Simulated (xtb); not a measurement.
# C3H5BO (SMILES C#CBCO): a chain of runs

Aim: a structure relaxation (GFN2-xTB), then vibrational wavenumbers, then vibrational wavenumbers (GFN2-xTB) of C3H5BO. 

The calculation is run with xtb 6.7.1 later snapshot.

**1. The system as given**

The species is C3H5BO (10 atoms), meant as a singlet with charge 0. As SMILES, `C#CBCO`. The shape is that of a GFN2-xTB optimisation. This is one conformer, not always the lowest. The run starts from this shape.

Bond lengths: C1–C2 1.206 Å, C2–B3 1.501 Å, B3–C4 1.575 Å, C4–O5 1.422 Å, C1–H6 1.052 Å, B3–H7 1.170 Å, C4–H8 1.096 Å, C4–H9 1.106 Å, O5–H10 0.963 Å. Some angles: C1–C2–B3 176.5°, C2–B3–C4 119.3°, B3–C4–O5 118.4°, C2–C1–H6 178.1°, C2–B3–H7 121.2°, C4–B3–H7 119.5°, B3–C4–H8 111.6°, B3–C4–H9 106.9°, O5–C4–H8 105.8°, O5–C4–H9 108.4°.

**2. A geometry optimisation at GFN2-xTB (run 1)**

Contents of input.inp:

```
$chrg 0
$spin 0
$end
```

Contents of mol.xyz:

```xyz
10

C     -2.130850    -0.345700     0.982570
C     -1.275820     0.207370     0.335540
B     -0.153150     0.830700    -0.442200
C      1.232080     0.086560    -0.525220
O      1.320880    -1.236720    -0.012840
H     -2.899020    -0.802080     1.537730
H     -0.275670     1.876980    -0.950940
H      1.600110     0.033590    -1.556420
H      1.969350     0.717500     0.006190
H      0.612090    -1.368190     0.625590
```

Started as:

```sh
$ xtb mol.xyz -o vtight -I input.inp --parallel 1 | tee mol.out
```

Standard output:

```text
* xtb version 6.7.1
[...]
          :  # basis functions                  25          :
[...]
          :  # electrons                        26          :
[...]
          :  Hamiltonian                  GFN2-xTB          :
[...]
          :  net charge                          0          :
          :  unpaired electrons                  0          :
[...]
   *** convergence criteria satisfied after 13 iterations ***
[...]
   *** GEOMETRY OPTIMIZATION CONVERGED AFTER 14 ITERATIONS ***
[...]
   *** convergence criteria satisfied after 3 iterations ***
[...]
         ::                     SUMMARY                     ::
         :::::::::::::::::::::::::::::::::::::::::::::::::::::
         :: total energy             -14.170746256594 Eh    ::
         :: gradient norm              0.000073261183 Eh/a0 ::
         :: HOMO-LUMO gap              3.230640277621 eV    ::
         ::.................................................::
         :: SCC energy               -14.398181095390 Eh    ::
         :: -> isotropic ES            0.044665053957 Eh    ::
         :: -> anisotropic ES          0.001112611336 Eh    ::
         :: -> anisotropic XC          0.008230143899 Eh    ::
         :: -> dispersion             -0.004465877234 Eh    ::
         :: repulsion energy           0.227434838796 Eh    ::
         :: add. restraining           0.000000000000 Eh    ::
         :: total charge              -0.000000000000 e     ::
         :::::::::::::::::::::::::::::::::::::::::::::::::::::
[...]
          | TOTAL ENERGY              -14.170746256594 Eh   |
          | GRADIENT NORM               0.000073261183 Eh/α |
          | HOMO-LUMO GAP               3.230640277621 eV   |
           -------------------------------------------------
[...]
```

Standard error:

```text
normal termination of xtb
```

It also wrote xtbopt.xyz:

```text
10
 energy: -14.170746256594 gnorm: 0.000073261183 xtb: 6.7.1
C           -2.13517050932557       -0.34947789523805        0.97646089997581
C           -1.27300036899671        0.20749353902205        0.34198617343965
B           -0.14797428852062        0.83339193299764       -0.43037980762360
C            1.23507969922363        0.08794059404239       -0.52345419237027
O            1.33470311522609       -1.22467041830644        0.01453947964969
H           -2.90759687111623       -0.80991537999922        1.52293408175566
H           -0.27101282286640        1.88113872976254       -0.93543165387677
H            1.57568128129333        0.01700397935801       -1.56427846810428
H            1.98877319239060        0.72428882938470       -0.02366235303083
H            0.60051757269190       -1.36718391102365        0.62128584018497
```

Wall time 0.1 s (1 thread of Arm Neoverse N1, shared host).

Steps, from the record of the run:

| step | energy from the first frame kept (eV) |
| --- | --- |
| 0 | 0.0000 |
| 1 | 0.0003 |
| 2 | 0.0000 |
| 3 | 0.0007 |
| 4 | 0.0000 |
| 5 | -0.0001 |
| 6 | -0.0002 |
| 7 | -0.0002 |
| 8 | -0.0002 |
| 9 | -0.0003 |
| 10 | -0.0003 |
| 11 | -0.0003 |
| 12 | -0.0003 |
| 13 | -0.0003 |

After the run. Bond lengths: C1–C2 1.207 Å, C2–B3 1.501 Å, B3–C4 1.574 Å, C4–O5 1.422 Å, C1–H6 1.052 Å, B3–H7 1.170 Å, C4–H8 1.097 Å, C4–H9 1.106 Å, O5–H10 0.963 Å. Some angles: C1–C2–B3 176.7°, C2–B3–C4 119.4°, B3–C4–O5 118.4°, C2–C1–H6 178.2°, C2–B3–H7 121.1°, C4–B3–H7 119.4°, B3–C4–H8 111.1°, B3–C4–H9 107.4°, O5–C4–H8 106.1°, O5–C4–H9 108.2°.

**3. Vibrational wavenumbers at GFN2-xTB (run 2)**

Contents of struc.xyz:

```xyz
10

C     -2.13517100    -0.34947800     0.97646100
C     -1.27300000     0.20749400     0.34198600
B     -0.14797400     0.83339200    -0.43038000
C      1.23508000     0.08794100    -0.52345400
O      1.33470300    -1.22467000     0.01453900
H     -2.90759700    -0.80991500     1.52293400
H     -0.27101300     1.88113900    -0.93543200
H      1.57568100     0.01700400    -1.56427800
H      1.98877300     0.72428900    -0.02366200
H      0.60051800    -1.36718400     0.62128600
```

Started as:

```sh
$ xtb struc.xyz --hess --gfn 2 --parallel 1 > run.log 2> xtb.err
```

Standard output:

```text
* xtb version 6.7.1
[...]
          :  # basis functions                  25          :
[...]
          :  # electrons                        26          :
[...]
          :  Hamiltonian                  GFN2-xTB          :
[...]
          :  net charge                          0          :
          :  unpaired electrons                  0          :
[...]
   *** convergence criteria satisfied after 13 iterations ***
[...]
         ::                     SUMMARY                     ::
         :::::::::::::::::::::::::::::::::::::::::::::::::::::
         :: total energy             -14.170746256402 Eh    ::
         :: gradient norm              0.000074545526 Eh/a0 ::
         :: HOMO-LUMO gap              3.230597305058 eV    ::
         ::.................................................::
         :: SCC energy               -14.398180639079 Eh    ::
         :: -> isotropic ES            0.044663586892 Eh    ::
         :: -> anisotropic ES          0.001112474709 Eh    ::
         :: -> anisotropic XC          0.008230129065 Eh    ::
         :: -> dispersion             -0.004465861007 Eh    ::
         :: repulsion energy           0.227434382678 Eh    ::
         :: add. restraining           0.000000000000 Eh    ::
         :: total charge               0.000000000000 e     ::
         :::::::::::::::::::::::::::::::::::::::::::::::::::::
[...]
        13        2.0000           -0.3969664             -10.8020 (HOMO)
        14                         -0.2782428              -7.5714 (LUMO)
[...]
          | TOTAL ENERGY              -14.170746256525 Eh   |
          | TOTAL ENTHALPY            -14.093082255108 Eh   |
          | TOTAL FREE ENERGY         -14.130610314670 Eh   |
          | GRADIENT NORM               0.000074667573 Eh/α |
[...]
```

Standard error:

```text
normal termination of xtb
```

Run time: 0.24 s. Hardware: 1 thread of Arm Neoverse N1, shared host.

**4. The harmonic vibrations at GFN2-xTB (intensities PTB) (run 3)**

Contents of .CHRG:

```
0
```

Contents of .UHF:

```
0
```

Contents of start.xyz:

```xyz
10
start
C     -2.135171    -0.349478     0.976461
C     -1.273000     0.207494     0.341986
B     -0.147974     0.833392    -0.430380
C      1.235080     0.087941    -0.523454
O      1.334703    -1.224670     0.014539
H     -2.907597    -0.809915     1.522934
H     -0.271013     1.881139    -0.935432
H      1.575681     0.017004    -1.564278
H      1.988773     0.724289    -0.023662
H      0.600518    -1.367184     0.621286
```

Started as:

```sh
$ xtb start.xyz --hess --raman --ptb --parallel 1 > run.log 2> xtb.err
```

Standard output:

```text
* xtb version 6.7.1
[...]
          :  # basis functions                  25          :
[...]
          :  # electrons                        26          :
[...]
          :  Hamiltonian                  GFN2-xTB          :
[...]
          :  net charge                          0          :
          :  unpaired electrons                  0          :
[...]
   *** convergence criteria satisfied after 13 iterations ***
[...]
         ::                     SUMMARY                     ::
         :::::::::::::::::::::::::::::::::::::::::::::::::::::
         :: total energy             -14.170746256402 Eh    ::
         :: gradient norm              0.000074545526 Eh/a0 ::
         :: HOMO-LUMO gap              3.230597305058 eV    ::
         ::.................................................::
         :: SCC energy               -14.398180639079 Eh    ::
         :: -> isotropic ES            0.044663586892 Eh    ::
         :: -> anisotropic ES          0.001112474709 Eh    ::
         :: -> anisotropic XC          0.008230129065 Eh    ::
         :: -> dispersion             -0.004465861007 Eh    ::
         :: repulsion energy           0.227434382678 Eh    ::
         :: add. restraining           0.000000000000 Eh    ::
         :: total charge               0.000000000000 e     ::
         :::::::::::::::::::::::::::::::::::::::::::::::::::::
[...]
        13        2.0000           -0.3969664             -10.8020 (HOMO)
        14                         -0.2782428              -7.5714 (LUMO)
[...]
          | TOTAL ENERGY              -14.170746256525 Eh   |
          | TOTAL ENTHALPY            -14.093082255108 Eh   |
          | TOTAL FREE ENERGY         -14.130610314670 Eh   |
          | GRADIENT NORM               0.000074667573 Eh/α |
[...]
```

Standard error:

```text
normal termination of xtb
```

Wall time 3.4 s (1 thread of Arm Neoverse N1, shared host).

**5. Outcome**

```
                                       quantity          value
       run 1, GFN2-xTB: total energy at the end   -14.17075 Eh
                 run 1, GFN2-xTB: dipole moment         1.84 D
                   run 1, GFN2-xTB: HOMO energy      -10.80 eV
                   run 1, GFN2-xTB: LUMO energy       -7.57 eV
                 run 1, GFN2-xTB: HOMO–LUMO gap        3.23 eV
             run 1, GFN2-xTB: dispersion energy  -11.73 kJ/mol
run 1, GFN2-xTB: mean polarisability (D4 model)     50.5 bohr³
    run 2, GFN2-xTB: lowest harmonic wavenumber        95 cm⁻¹
   run 2, GFN2-xTB: highest harmonic wavenumber      3545 cm⁻¹
             run 2, GFN2-xTB: zero-point energy   183.8 kJ/mol
```

The optimisation (run 1, GFN2-xTB) took 14 steps and changed the energy by -0.000 eV. All 24 modes (run 2, GFN2-xTB) are real, so the shape is a minimum at this level. Mulliken charges (run 2, GFN2-xTB) run from -0.46 on O5 to +0.28 on H10. All 24 modes (run 3, GFN2-xTB) are real, so the shape is a minimum at this level.
